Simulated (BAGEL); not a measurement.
**B3LYP/def2-SVP (density fitting with qzvpp-jkfit) run of SiN2H6O (SMILES N[SiH](N)O)**

What is the energy change on altering one bond length of SiN2H6O at B3LYP/def2-SVP (density fitting with qzvpp-jkfit)? 

The results are computed with BAGEL 1.2.2.

## (1) Starting point

SiN2H6O: 10 atoms, total charge 0, spin state singlet. SMILES: `N[SiH](N)O`. Geometry: relaxed at PBE0-D4/def2-TZVP. This is one conformer, not always the lowest.

Bond lengths: N1–Si2 1.713 Å, Si2–N3 1.706 Å, Si2–O4 1.648 Å, N1–H5 1.007 Å, N1–H6 1.007 Å, Si2–H7 1.482 Å, N3–H8 1.007 Å, N3–H9 1.006 Å, O4–H10 0.959 Å. Some angles: N1–Si2–N3 104.7°, N1–Si2–O4 106.6°, N3–Si2–O4 119.3°, N1–Si2–H7 118.9°, N3–Si2–H7 106.1°, O4–Si2–H7 102.2°, Si2–N1–H5 119.8°, Si2–N1–H6 119.6°, Si2–N3–H8 121.6°, Si2–N3–H9 120.9°.

## (2) The energy at B3LYP/def2-SVP (density fitting with qzvpp-jkfit)

The input, dft.json:

```json
{ "bagel" : [

{
  "title" : "molecule",
  "basis" : "svp",
  "df_basis" : "qzvpp-jkfit",
  "angstrom" : true,
  "geometry" : [
    { "atom" : "N", "xyz" : [      -0.775500,       1.215500,      -0.137800 ] },
    { "atom" : "Si", "xyz" : [       0.492300,       0.085700,       0.087100 ] },
    { "atom" : "N", "xyz" : [      -0.248600,      -1.249800,       0.847400 ] },
    { "atom" : "O", "xyz" : [       1.206700,      -0.118300,      -1.384200 ] },
    { "atom" : "H", "xyz" : [      -0.620700,       2.036300,      -0.700200 ] },
    { "atom" : "H", "xyz" : [      -1.413200,       1.405300,       0.618200 ] },
    { "atom" : "H", "xyz" : [       1.642700,       0.459500,       0.944000 ] },
    { "atom" : "H", "xyz" : [      -1.123500,      -1.625000,       0.519700 ] },
    { "atom" : "H", "xyz" : [       0.302300,      -1.942900,       1.325300 ] },
    { "atom" : "H", "xyz" : [       0.620800,      -0.317400,      -2.116600 ] }
  ]
},

{
  "title" : "ks",
  "xc_func" : "b3lyp"
},

{
  "title" : "print",
  "file" : "orbitals.molden",
  "orbitals" : true
}

]}
```

The run is started by

```console
$ BAGEL_NUM_THREADS=1 BAGEL dft.json > dft.out
```

Output:

```text
* using 1 threads per process

  ===============================================================
  ===============================================================

  *** Geometry ***

  { "atom" : "N", "xyz" : [     -1.465483,      2.296962,     -0.260404 ] },
  { "atom" : "Si", "xyz" : [      0.930312,      0.161950,      0.164595 ] },
  { "atom" : "N", "xyz" : [     -0.469786,     -2.361780,      1.601354 ] },
  { "atom" : "O", "xyz" : [      2.280333,     -0.223555,     -2.615759 ] },
  { "atom" : "H", "xyz" : [     -1.172953,      3.848049,     -1.323186 ] },
  { "atom" : "H", "xyz" : [     -2.670561,      2.655632,      1.168229 ] },
  { "atom" : "H", "xyz" : [      3.104253,      0.868329,      1.783901 ] },
  { "atom" : "H", "xyz" : [     -2.123107,     -3.070805,      0.982091 ] },
  { "atom" : "H", "xyz" : [      0.571264,     -3.671549,      2.504454 ] },
  { "atom" : "H", "xyz" : [      1.173142,     -0.599799,     -3.999794 ] },

  Number of auxiliary basis functions:      467

  Since a DF basis is specified, we compute 2- and 3-index integrals:
    o Being stored without compression. Storage requirement is 0.030 GB

  Number of basis functions:       90
  Number of electrons      :       42

    * METHOD: MOLECULE                             0.57

  *** Kohn-Sham DFT ***

    * Removing 18562 points whose weight is below 1.00e-10
    * Grid points: 130498

  === Nuclear Repulsion ===
   186.6158375774

       - DIIS with orbital gradients will be used.

  === KS iteration (b3lyp / svp) ===
      0       -448.81024391          0.12667402           1.07
      1       -439.18621325          0.16178718           1.03
      2       -431.82098444          0.16569427           1.05
      3       -468.28652275          0.11580307           1.07
      4       -473.49233719          0.06834482           0.95
      5       -477.58316546          0.01723980           0.94
      6       -477.60201834          0.01557323           1.01
      7       -477.70977553          0.00377134           0.96
      8       -477.71606967          0.00125697           1.07
      9       -477.71645043          0.00094890           1.00
     10       -477.71688283          0.00008217           1.03
     11       -477.71688626          0.00001997           0.96
     12       -477.71688644          0.00000584           0.95
     13       -477.71688645          0.00000126           0.90
     14       -477.71688645          0.00000121           0.95
     15       -477.71688645          0.00000012           0.99
     16       -477.71688645          0.00000004           0.99
     17       -477.71688645          0.00000002           0.99
     18       -477.71688645          0.00000000           1.01
    * SCF iteration converged.

    * Permanent dipole moment:
           (    0.817007,     0.136220,     0.094763) a.u.

    * METHOD: KS                                  21.12

    * METHOD: PRINT                                0.02

  ===============================================================
```

It took 22 s on 1 thread of Intel Xeon at 2.50GHz (Skylake/Cascade Lake), shared host; peak memory 0.53 GiB.

## (3) The distorted shape at the same level

The input, input.json:

```json
{ "bagel": [

{
  "title": "molecule",
  "basis": "svp",
  "df_basis": "qzvpp-jkfit",
  "angstrom": true,
  "geometry": [
    { "atom": "N", "xyz": [      -0.664382,       1.415795,      -0.251828 ] },
    { "atom": "Si", "xyz": [       0.603418,       0.285995,      -0.026928 ] },
    { "atom": "N", "xyz": [      -0.248600,      -1.249800,       0.847400 ] },
    { "atom": "O", "xyz": [       1.317818,       0.081995,      -1.498228 ] },
    { "atom": "H", "xyz": [      -0.509582,       2.236595,      -0.814228 ] },
    { "atom": "H", "xyz": [      -1.302082,       1.605595,       0.504172 ] },
    { "atom": "H", "xyz": [       1.753818,       0.659795,       0.829972 ] },
    { "atom": "H", "xyz": [      -1.123500,      -1.625000,       0.519700 ] },
    { "atom": "H", "xyz": [       0.302300,      -1.942900,       1.325300 ] },
    { "atom": "H", "xyz": [       0.731918,      -0.117105,      -2.230628 ] }
  ]
},

{ "title": "ks", "xc_func": "b3lyp" },

{ "title": "print", "file": "orbitals.molden", "orbitals": true }

]}
```

The run is started by

```console
$ BAGEL_NUM_THREADS=1 BAGEL input.json > input.out
```

Output:

```text
* using 1 threads per process

  ===============================================================
  ===============================================================

  *** Geometry ***

  { "atom" : "N", "xyz" : [     -1.255500,      2.675465,     -0.475886 ] },
  { "atom" : "Si", "xyz" : [      1.140295,      0.540452,     -0.050887 ] },
  { "atom" : "N", "xyz" : [     -0.469786,     -2.361780,      1.601354 ] },
  { "atom" : "O", "xyz" : [      2.490315,      0.154948,     -2.831241 ] },
  { "atom" : "H", "xyz" : [     -0.962970,      4.226552,     -1.538668 ] },
  { "atom" : "H", "xyz" : [     -2.460578,      3.034135,      0.952747 ] },
  { "atom" : "H", "xyz" : [      3.314236,      1.246832,      1.568420 ] },
  { "atom" : "H", "xyz" : [     -2.123107,     -3.070805,      0.982091 ] },
  { "atom" : "H", "xyz" : [      0.571264,     -3.671549,      2.504454 ] },
  { "atom" : "H", "xyz" : [      1.383125,     -0.221296,     -4.215276 ] },

  Number of auxiliary basis functions:      467

  Since a DF basis is specified, we compute 2- and 3-index integrals:
    o Being stored without compression. Storage requirement is 0.030 GB

  Number of basis functions:       90
  Number of electrons      :       42

    * METHOD: MOLECULE                             0.47

  *** Kohn-Sham DFT ***

    * Removing 18080 points whose weight is below 1.00e-10
    * Grid points: 130980

  === Nuclear Repulsion ===
   179.9937735178

       - DIIS with orbital gradients will be used.

  === KS iteration (b3lyp / svp) ===
      0       -444.78617699          0.11475010           1.09
      1       -387.34519853          0.15618272           1.08
      2       -431.42295033          0.14949399           0.88
      3       -462.66652199          0.08248472           0.99
      4       -469.03401342          0.08515350           1.03
      5       -476.83357907          0.04091675           0.94
      6       -477.22398799          0.02944025           0.94
      7       -477.38610392          0.02309618           0.76
      8       -477.59627318          0.01308338           0.72
      9       -477.63954180          0.01103748           0.89
     10       -477.69629643          0.00100282           0.90
     11       -477.69675919          0.00017811           0.88
     12       -477.69677460          0.00003015           0.79
     13       -477.69677499          0.00001233           0.94
     14       -477.69677506          0.00000332           0.94
     15       -477.69677506          0.00000200           0.93
     16       -477.69677506          0.00000067           0.94
     17       -477.69677506          0.00000026           0.99
     18       -477.69677506          0.00000009           0.98
     19       -477.69677506          0.00000002           1.10
     20       -477.69677506          0.00000001           1.08
    * SCF iteration converged.

    * Permanent dipole moment:
           (    0.657613,    -0.190826,     0.270468) a.u.

    * METHOD: KS                                  21.96

    * METHOD: PRINT                                0.02

  ===============================================================
```

Wall time 23 s (1 thread of Intel Xeon at 2.50GHz (Skylake/Cascade Lake), shared host); peak memory 0.53 GiB.

## (4) Summary of results

At B3LYP/def2-SVP (density fitting with qzvpp-jkfit):

| quantity | value |
| --- | --- |
| first shape: total energy | -477.71689 Eh |
| first shape: dipole moment | 2.12 D |
| first shape: HOMO energy | -6.79 eV |
| first shape: LUMO energy | 1.30 eV |
| first shape: HOMO–LUMO gap | 8.08 eV |
| distorted shape: total energy | -477.69678 Eh |
| distorted shape: dipole moment | 1.87 D |
| distorted shape: HOMO energy | -6.10 eV |
| distorted shape: LUMO energy | 1.10 eV |
| distorted shape: HOMO–LUMO gap | 7.20 eV |
| energy change with the Si2–N3 bond stretched from 1.706 to 1.962 Å | 0.547 eV |

With the Si2–N3 bond stretched from 1.706 to 1.962 Å the energy rises by 0.55 eV (52.8 kJ/mol). The first shape isn't relaxed at this level, so the change isn't measured from a minimum.
